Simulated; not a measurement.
# Mn2Cr: one candidate structure

Where does Mn2Cr go from the start given, cubic Laves (C15) type (Fd-3m, No. 227)?

Method: DFT PBE, scalar-relativistic, plane waves, PAW.

1 further run of the same task is left out (it didn't finish).

## 1. The structure to begin with

Symmetry: Fd-3m, No. 227, cubic system. Conventional cell: a = 6.730 Å, b = 6.730 Å, c = 6.730 Å, α = 90.00°, β = 90.00°, γ = 90.00°. Around Mn (site symmetry -3m) lie 6 Mn at 2.38 Å. Cr (site symmetry -43m) is surrounded by 12 Mn at 2.79 Å and 4 Cr at 2.91 Å.

Coordinates:

```
CELL_PARAMETERS angstrom
0.00000 3.36501 3.36501
3.36501 0.00000 3.36501
3.36501 3.36501 0.00000
ATOMIC_POSITIONS crystal
Mn 0.62500 0.62500 0.62500
Mn 0.12500 0.62500 0.62500
Mn 0.62500 0.62500 0.12500
Mn 0.62500 0.12500 0.62500
Cr 0.00000 0.00000 0.00000
Cr 0.25000 0.25000 0.25000
```

## 2. Probe: one point at the start

The input, input.yaml:

```yaml
crystal:
  lattice:
    - [0.0, 3.3650107189, 3.3650107189]
    - [3.3650107189, 0.0, 3.3650107189]
    - [3.3650107189, 3.3650107189, 0.0]
  atoms:
    - { symbol: Mn, position: [0.625, 0.625, 0.625], spin: 4.0 }
    - { symbol: Mn, position: [0.125, 0.625, 0.625], spin: 4.0 }
    - { symbol: Mn, position: [0.625, 0.625, 0.125], spin: 4.0 }
    - { symbol: Mn, position: [0.625, 0.125, 0.625], spin: 4.0 }
    - { symbol: Cr, position: [0.0, 0.0, 0.0], spin: 3.0 }
    - { symbol: Cr, position: [0.25, 0.25, 0.25], spin: 3.0 }
basis:
  ecutwfc: 420
kpoints:
  mp_grid: { grid: [6, 6, 6] }
hamiltonian:
  xc: pbe
scf:
  occupations: { method: gaussian, width: 0.1 }
  lower_state_search: "off"
output:
  forces: true
  stress: true
  eigenvalues: true
  populations: true
magnetization:
  spin_polarized: true
```

On the command line:

```
$ dft run input.yaml --threads 1 --pin off --max-ram 2560MiB --backend cpu --events-out ev --progress --plain --runs-dir out
```

Output, shortened:

```text
Warning: RAYON_NUM_THREADS=1 ignored (pool sized by the plan → 1); use --threads N
[...]
Pseudopotentials: kind: paw
Pseudopotential: Mn, paw, valence charge 15, recommended cutoff 420 eV (normal), Mn.paw
Pseudopotential: Cr, paw, valence charge 14, recommended cutoff 420 eV (normal), Cr.paw
Functional definition: PBE
[...]
Crystal: 6 atoms, lattice volume = 76.206 Å³
Basis set: ecut = 420 eV, 1459 PW (Γ), exchange–correlation on 64×64×64 points (8 copies of the dense FFT grid, shifted against one another)
Bands: 66, of which v1, the nominal top of the filled ones, is band 44 counted from 1 (43 counted from 0)
Symmetry: 48 space group operations
Space group: Fd-3m (ITA 227), of the structure as read, at distance tolerance 4.2e-5 Å
Magnetic group: BNS 227.128 (UNI 1630), of the structure as read, at distance tolerance 4.2e-5 Å
k-points: 16 of 216
[...]
WARN: the starting moments were not kept: 2 of 6 ended reversed and 4 kept their direction, counting a site from 0.1 of the cell's largest site moment. The largest reversed, site 5 (counted from 0, in the order of the report's site_moments_mub), started with +3.0 μB and closes at -2.4e0 [...]
--- Forces (eV/Å), atoms counted from 1 ---
  atom   1  Mn     0.00000000    -0.00000000    -0.00000000
  atom   2  Mn     0.00000000    -0.00000000    -0.00000000
  atom   3  Mn     0.00000000    -0.00000000     0.00000000
  atom   4  Mn     0.00000000    -0.00000000     0.00000000
  atom   5  Cr     0.00000000    -0.00000000     0.00000000
  atom   6  Cr     0.00000000    -0.00000000     0.00000000
[...]
--- Stress (GPa, compression-positive) ---
      -12.695174       0.000000       0.000000
       -0.000000     -12.695174      -0.000000
        0.000000       0.000000     -12.695174
  P = ⅓ Tr σ = -12.6952 GPa (-126.952 kbar)
--- Band table (eV; the first three rows and the last of 32) ---
[...]
--- Löwdin populations: 6 sites ---
  site symbol       q [e]    m [muB]
     0     Mn     14.8496     1.0898
     1     Mn     14.8496     1.0898
     2     Mn     14.8496     1.0898
     3     Mn     14.8496     1.0898
     4     Cr     13.8596    -2.6724
     5     Cr     13.8596    -2.6724
  spilling = 0.010029 (of n_electrons = 88.000000)
```

Wall time 25 s (1 thread of Intel Xeon Platinum 8488C (Sapphire Rapids), shared host); peak memory 0.47 GiB.

Per atom:

| atom | moment in the atom's sphere (μB) | Löwdin electrons |
| --- | --- | --- |
| Mn1 | 0.98 | 14.85 |
| Mn2 | 0.98 | 14.85 |
| Mn3 | 0.98 | 14.85 |
| Mn4 | 0.98 | 14.85 |
| Cr5 | -2.41 | 13.86 |
| Cr6 | -2.41 | 13.86 |

The Löwdin counts miss 0.88 of the 88 electrons, which the atomic orbitals do not span, so they are no charges.

Read-out: pressure -12.7 GPa, largest force 0.00 eV/Å, gap on this mesh none (metal). With stress or forces this large, a rough relaxation on a coarse mesh goes ahead of the careful one.

(Part 1 of 3 ends here.)
